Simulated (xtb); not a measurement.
# CH5AlFNO (SMILES C[O][Al]([NH2])[F]): GFN2-xTB (ddCOSMO hexane)

We compute a structure relaxation of CH5AlFNO. 

The calculation is run with xtb 6.7.1.

6 further runs of the same task are left out: 2 that didn't finish, 4 set aside as unsound or not needed.

## Step 1: The system as given

The species is CH5AlFNO (10 atoms), meant as a singlet with charge 0. As SMILES, `C[O][Al]([NH2])[F]`. All atoms were displaced at random from a relaxed shape. The run starts from this shape.

Bond lengths: C1–O2 1.354 Å, O2–Al3 1.738 Å, Al3–N4 1.707 Å, Al3–F5 1.592 Å, C1–H6 1.205 Å, C1–H7 1.163 Å, C1–H8 1.161 Å, N4–H9 1.136 Å, N4–H10 0.888 Å. Some angles: C1–O2–Al3 162.6°, O2–Al3–N4 112.3°, O2–Al3–F5 122.4°, N4–Al3–F5 122.7°, O2–C1–H6 95.5°, O2–C1–H7 120.7°, O2–C1–H8 109.8°, Al3–N4–H9 124.1°, Al3–N4–H10 127.9°, H6–C1–H7 120.0°.

## Step 2: A structure relaxation at GFN2-xTB (ddCOSMO hexane)

The input, in.coord:

```
$coord angs
    -1.0889420     0.0871570     1.6008820  C
    -0.3805440     0.1180120     0.4468540  O
     0.8517230     0.4458190    -0.7347490  Al
     1.2481010    -0.9347640    -1.6573590  N
     1.2136000     1.9246380    -1.2013230  F
    -1.7340760    -0.8898730     1.3153050  H
    -0.5504250     0.1473640     2.6300090  H
    -1.8426860     0.9692550     1.6241950  H
     0.7642840    -1.9537720    -1.5195080  H
     1.8928270    -1.0199690    -2.2613790  H
$end
```

On the command line:

```console
$ xtb in.coord -o --json --pop --cosmo hexane --chrg 0 > run.log 2> xtb.err
```

The program printed:

```text
* xtb version 6.7.1
[...]
      * Solvation model:               COSMO
        Solvent                        hexane
[...]
        Solvent mass                       8.6180E+01 g/mol
[...]
          :  # basis functions                  31          :
[...]
          :  # electrons                        30          :
[...]
          :  Hamiltonian                  GFN2-xTB          :
[...]
          :  net charge                          0          :
          :  unpaired electrons                  0          :
[...]
   *** convergence criteria satisfied after 13 iterations ***
[...]
   *** GEOMETRY OPTIMIZATION CONVERGED AFTER 14 ITERATIONS ***
[...]
   *** convergence criteria satisfied after 3 iterations ***
[...]
         ::                     SUMMARY                     ::
         :::::::::::::::::::::::::::::::::::::::::::::::::::::
         :: total energy             -17.646528336182 Eh    ::
         :: total w/o Gsasa/hb       -17.632476755533 Eh    ::
         :: gradient norm              0.000830360102 Eh/a0 ::
         :: HOMO-LUMO gap              3.721007584518 eV    ::
         ::.................................................::
         :: SCC energy               -17.790243946540 Eh    ::
         :: -> isotropic ES            0.086848156923 Eh    ::
         :: -> anisotropic ES          0.004767959156 Eh    ::
         :: -> anisotropic XC         -0.001082001804 Eh    ::
         :: -> dispersion             -0.004034646746 Eh    ::
         :: -> Gsolv                  -0.017032396145 Eh    ::
         ::    -> Gelec               -0.002980815497 Eh    ::
         ::    -> Gsasa               -0.014051580649 Eh    ::
         ::    -> Ghb                  0.000000000000 Eh    ::
         ::    -> Gshift               0.000000000000 Eh    ::
[...]
        15        2.0000           -0.3923008             -10.6750 (HOMO)
        16                         -0.2555563              -6.9540 (LUMO)
[...]
     #   Z          covCN         q      C6AA      α(0)
     1   6 C        3.634     0.041    20.262     6.478
     2   8 O        1.586    -0.340    19.766     6.000
     3  13 Al       2.204     0.412   126.984    25.350
     4   7 N        2.505    -0.377    29.775     8.104
     5   9 F        0.672    -0.275    12.059     4.099
     6   1 H        0.924     0.048     2.342     2.393
     7   1 H        0.924     0.050     2.320     2.382
     8   1 H        0.924     0.052     2.293     2.368
     9   1 H        0.861     0.195     1.132     1.667
    10   1 H        0.862     0.193     1.142     1.674
[...]
     #   Z sym  total        # sym  WBO       # sym  WBO       # sym  WBO
 ---------------------------------------------------------------------------
     1   6 C    3.941 --     6 H    0.981     7 H    0.980     8 H    0.979
                             2 O    0.963
     2   8 O    2.398 --     3 Al   1.336     1 C    0.963
     3  13 Al   3.979 --     4 N    1.343     2 O    1.336     5 F    1.185
     4   7 N    3.285 --     3 Al   1.343    10 H    0.923     9 H    0.922
     5   9 F    1.270 --     3 Al   1.185
     6   1 H    0.998 --     1 C    0.981
     7   1 H    0.998 --     1 C    0.980
     8   1 H    0.997 --     1 C    0.979
     9   1 H    0.962 --     4 N    0.922
    10   1 H    0.963 --     4 N    0.923
 ---------------------------------------------------------------------------
[...]
molecular dipole:
                 x           y           z       tot (Debye)
 q only:       -0.240      -1.196       0.082
   full:       -0.234      -1.265       0.088       3.278
molecular quadrupole (traceless):
[...]
          | TOTAL ENERGY              -17.646528336182 Eh   |
          | GRADIENT NORM               0.000830360102 Eh/α |
          | HOMO-LUMO GAP               3.721007584518 eV   |
           -------------------------------------------------
[...]
```

Standard error:

```text
normal termination of xtb
```

Run time: 0.5 s. Hardware: 1 thread of Intel Xeon 6975P-C (Granite Rapids), shared host.

The path in brief:

```tsv
step	energy from the first frame kept (eV)
0	0.0000
1	-1.2504
2	-1.5134
3	-1.5456
4	-1.5556
5	-1.5652
6	-1.5716
7	-1.5745
8	-1.5771
9	-1.5786
10	-1.5795
11	-1.5801
12	-1.5804
13	-1.5805
```

After the run. Bond lengths: C1–O2 1.400 Å, O2–Al3 1.642 Å, Al3–N4 1.767 Å, Al3–F5 1.657 Å, C1–H6 1.092 Å, C1–H7 1.092 Å, C1–H8 1.092 Å, N4–H9 1.007 Å, N4–H10 1.008 Å. Some angles: C1–O2–Al3 175.1°, O2–Al3–N4 124.6°, O2–Al3–F5 115.9°, N4–Al3–F5 119.5°, O2–C1–H6 109.9°, O2–C1–H7 109.7°, O2–C1–H8 109.7°, Al3–N4–H9 125.4°, Al3–N4–H10 123.5°, H6–C1–H7 109.1°.

## Step 3: Results

At GFN2-xTB (ddCOSMO hexane):

```
                      quantity          value
       total energy at the end   -17.64653 Eh
                 dipole moment         3.28 D
                   HOMO energy      -10.68 eV
                   LUMO energy       -6.95 eV
                 HOMO–LUMO gap        3.72 eV
             dispersion energy  -10.59 kJ/mol
    solvent term in the energy   -44.7 kJ/mol
mean polarisability (D4 model)     60.5 bohr³
```

At the final geometry: Bond lengths: C1–O2 1.400 Å, O2–Al3 1.642 Å, Al3–N4 1.767 Å, Al3–F5 1.657 Å, C1–H6 1.092 Å, C1–H7 1.092 Å, C1–H8 1.092 Å, N4–H9 1.007 Å, N4–H10 1.008 Å. Some angles: C1–O2–Al3 175.1°, O2–Al3–N4 124.6°, O2–Al3–F5 115.9°, N4–Al3–F5 119.5°, O2–C1–H6 109.9°, O2–C1–H7 109.7°, O2–C1–H8 109.7°, Al3–N4–H9 125.4°, Al3–N4–H10 123.5°, H6–C1–H7 109.1°. The optimisation took 14 steps and changed the energy by -1.580 eV.
